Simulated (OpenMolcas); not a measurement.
# C2H2BCl (SMILES C#CBCl): levels of theory compared

Wanted: a comparison of 5 runs (B3LYP/6-31G*, B3LYP/def2-SVP, PBE0/def2-SVP, CCSD/def2-SVPD) of C2H2BCl. 

Program for the calculation: OpenMolcas 26.06.

1 further run of the same task is left out (it didn't finish).

### 1 Starting point

C2H2BCl has 6 atoms, charge 0, and is taken as a singlet. SMILES: `C#CBCl`. Geometry: relaxed at GFN2-xTB.

Bond lengths: C1–C2 1.206 Å, C2–B3 1.506 Å, B3–Cl4 1.699 Å, C1–H5 1.052 Å, B3–H6 1.173 Å. Angles: C1–C2–B3 179.2°, C2–B3–Cl4 119.2°, C2–C1–H5 179.5°, C2–B3–H6 121.4°, Cl4–B3–H6 119.4°.

### 2 Energy and gradient at B3LYP/6-31G(d) (spherical functions) (run 1)

Contents of mol.input:

```
&GATEWAY
 BasLib=$CurrDir
 Coord
 6
 angstrom
 C        0.068240       1.270350      -1.007960
 C        0.062040       0.358890      -0.218890
 B        0.046840      -0.793030       0.751750
 Cl      -1.002840      -2.099380       0.471640
 H        0.080150       2.070570      -1.690940
 H        0.745560      -0.807400       1.694400
 Basis=6-31Gs
 Group=NoSym

&SEWARD
 GridInput
 Grid=UltraFine
 End of Grid

&SCF
 KSDFT=B3LYP
 Thresholds=1e-10 1e-07 1e-07 1e-05
 PrOrbitals=1

&ALASKA
```

The basis set 6-31G* is read from a file made from the Basis Set Exchange's data (not shown).

Run with:

```sh
$ export MOLCAS_MEM=1860
$ pymolcas mol.input > mol.log
```

What it wrote:

```text
--- Start Module: gateway ---
[...]
--- Stop Module: gateway /rc=_RC_ALL_IS_WELL_ ---
[...]
      Basis functions           64
[...]
--- Start Module: scf ---
[...]
       Convergence after  17 Iterations
[...]
::    Total KS-DFT energy                            -562.4272802386
[...]
      Total spin, S                                     0.0000000000
[...]
      Total electronic charge=   36.000000
      Total            charge=   -0.000000
[...]
      Dipole Moment (debye):
      Origin of the operator (angstrom)=   -0.4467   -0.8517    0.1396
                   X=  3.4197E-01               Y=  1.2965E+00               Z= -6.6784E-01           Total=  1.4979E+00
      Quadrupole Moment (debye*angstrom):
[...]
--- Stop Module: scf /rc=_RC_ALL_IS_WELL_ ---
[...]
--- Start Module: alaska ---
[...]
 *              Molecular gradients               *
 **************************************************
  Irreducible representation: a
 ------------------------------------------------------------------------------------------
                              X                       Y                       Z
 ------------------------------------------------------------------------------------------
  C1               -7.75319036135147E-04   -6.73008269750142E-03    4.66681093954335E-03
  C2               -5.32282745007606E-04    1.26807534657540E-02   -1.15155503611803E-02
  B3               -1.30966137892452E-02   -2.37769980773541E-02    2.96397290092720E-03
  CL4               1.91369941728166E-02    2.63614792071785E-02    2.84521622289435E-03
  H5               -1.99641398364453E-05   -9.59433624396278E-03    8.32257967724592E-03
  H6               -4.71281446259209E-03    1.05918434585397E-03   -7.28302937945768E-03
 ------------------------------------------------------------------------------------------
--- Stop Module: alaska /rc=_RC_ALL_IS_WELL_ ---
[...]
```

It took 17 s on 1 thread of Arm Neoverse V2, shared host; peak memory 0.4 GiB.

### 3 Energy and forces at B3LYP/6-31G(d) (Cartesian functions) (run 2)

Contents of input.xyz:

```xyz
6

C      0.068240     1.270350    -1.007960
C      0.062040     0.358890    -0.218890
B      0.046840    -0.793030     0.751750
Cl    -1.002840    -2.099380     0.471640
H      0.080150     2.070570    -1.690940
H      0.745560    -0.807400     1.694400
```

Contents of calc.inp:

```
&GATEWAY
BASLIB = $CurrDir
COORD = input.xyz
BASIS = 6-31Gs
GROUP = NoSym
&SEWARD
GRIDINPUT
Grid=UltraFine
End of Grid
&SCF
KSDFT = B3LYP
THRESHOLDS = 1e-10 1e-07 1e-07 1e-05
PRORBITALS = 1 1
&ALASKA
```

The basis set 6-31G* is read from a file made from the Basis Set Exchange's data (not shown).

Run with:

```sh
$ export MOLCAS_MEM=1860
$ pymolcas calc.inp > calc.log
```

What it wrote:

```text
--- Start Module: gateway ---
[...]
--- Stop Module: gateway /rc=_RC_ALL_IS_WELL_ ---
[...]
      Basis functions           68
[...]
--- Start Module: scf ---
[...]
       Convergence after  17 Iterations
[...]
::    Total KS-DFT energy                            -562.4328176539
[...]
      Total spin, S                                     0.0000000000
[...]
      Total electronic charge=   36.000000
      Total            charge=   -0.000000
[...]
      Dipole Moment (debye):
      Origin of the operator (angstrom)=   -0.4467   -0.8517    0.1396
                   X=  3.4136E-01               Y=  1.2932E+00               Z= -6.6587E-01           Total=  1.4941E+00
      Quadrupole Moment (debye*angstrom):
[...]
--- Stop Module: scf /rc=_RC_ALL_IS_WELL_ ---
[...]
--- Start Module: alaska ---
[...]
 *              Molecular gradients               *
 **************************************************
  Irreducible representation: a
 ------------------------------------------------------------------------------------------
                              X                       Y                       Z
 ------------------------------------------------------------------------------------------
  C1               -7.73776708076546E-04   -6.33349008840867E-03    4.32671267450502E-03
  C2               -5.09730606599090E-04    1.23686226273998E-02   -1.12173281438319E-02
  B3               -1.33398094851422E-02   -2.39671992480042E-02    2.80403975005949E-03
  CL4               1.93498567674055E-02    2.65995468985896E-02    2.92497447180162E-03
  H5               -2.38070230488135E-05   -9.71230139856472E-03    8.41891612468615E-03
  H6               -4.70273294456369E-03    1.04482120890285E-03   -7.25731487721770E-03
 ------------------------------------------------------------------------------------------
--- Stop Module: alaska /rc=_RC_ALL_IS_WELL_ ---
[...]
```

It took 19 s on 1 thread of Arm Neoverse V2, shared host; peak memory 0.41 GiB.

Runs 3 to 4 aren't shown in full; the table further down has their settings and results.

### 4 A single-point energy at CCSD/def2-SVPD (Cholesky decomposition) (run 5)

Contents of mol.xyz:

```xyz
6

C      0.068240     1.270350    -1.007960
C      0.062040     0.358890    -0.218890
B      0.046840    -0.793030     0.751750
Cl    -1.002840    -2.099380     0.471640
H      0.080150     2.070570    -1.690940
H      0.745560    -0.807400     1.694400
```

Contents of test.inp:

```
&GATEWAY
  BasLib = $CurrDir
  Coord = mol.xyz
  Basis = def2-SVPD
  Group = NoSym

&SEWARD
  High

&SCF
  Thresholds = 1e-10 1e-07 1e-07 1e-05
  PrOrbitals = 0

&CHCC
  Frozen = 8
  Threshold = 1e-08
  MaxIterations = 80
```

The basis set def2-SVPD is read from a file made from the Basis Set Exchange's data (not shown).

Run with:

```sh
$ export MOLCAS_MEM=1860
$ pymolcas test.inp > test.log
```

What it wrote:

```text
--- Start Module: gateway ---
[...]
--- Stop Module: gateway /rc=_RC_ALL_IS_WELL_ ---
[...]
      Basis functions          103
[...]
--- Start Module: scf ---
[...]
       Convergence after  17 Iterations
[...]
::    Total SCF energy                               -560.8482173317
[...]
      Total spin, S                                     0.0000000000
[...]
      Total electronic charge=   36.000000
      Total            charge=   -0.000000
[...]
      Dipole Moment (debye):
      Origin of the operator (angstrom)=   -0.4467   -0.8517    0.1396
                   X=  4.6509E-01               Y=  1.2882E+00               Z= -4.9900E-01           Total=  1.4577E+00
      Quadrupole Moment (debye*angstrom):
[...]
--- Stop Module: scf /rc=_RC_ALL_IS_WELL_ ---
[...]
--- Start Module: chcc ---
[...]
--- Stop Module: chcc /rc=_RC_ALL_IS_WELL_ ---
[...]
```

It took 3.4 min on 1 thread of Arm Neoverse V2, shared host; peak memory 0.25 GiB.

### 5 The series

| run | level | Cartesian functions | integral approximation | energy (Eh) | dipole moment (D) of the reference | HOMO energy (eV) | LUMO energy (eV) | wall time |
| --- | --- | --- | --- | --- | --- | --- | --- | --- |
| 1 | B3LYP/6-31G* (spherical functions) | no | none | -562.427280 | 1.50 | -7.93 | -2.14 | 17 s |
| 2 | B3LYP/6-31G* (Cartesian functions) | yes | none | -562.432818 | 1.49 | -7.93 | -2.14 | 19 s |
| 3 | B3LYP/def2-SVP | no | none | -562.230497 | 1.11 | -8.09 | -2.22 | 18 s |
| 4 | PBE0/def2-SVP | no | none | -561.925363 | 1.18 | -8.41 | -2.11 | 16 s |
| 5 | CCSD/def2-SVPD (Cholesky decomposition) | no | CD high | -561.363016 | 1.46 | -11.31 | 1.35 | 3.4 min |

### 6 Outcome

| quantity | value |
| --- | --- |
| run 5: total energy | -561.36302 Eh |
| run 5: dipole moment (mean-field density) | 1.46 D |
| run 5: HOMO energy (Hartree–Fock orbitals) | -11.31 eV |
| run 5: LUMO energy (Hartree–Fock orbitals) | 1.35 eV |
| run 5: HOMO–LUMO gap (Hartree–Fock orbitals) | 12.66 eV |
| run 5: correlation energy (8 core orbitals frozen) | -514.8 mEh |

Over runs 1, 2, 3, 4 the dipole moment (its size) runs from 1.11 D (B3LYP/def2-SVP) to 1.50 D (B3LYP/6-31G*). Over runs 1, 2, 3, 4 the HOMO–LUMO gap runs from 5.79 eV (B3LYP/6-31G*) to 6.30 eV (PBE0/def2-SVP). The two ends differ in method and basis. Totals of different functionals can't be ranked against each other. All runs together took 4.6 min, the longest 3.4 min.
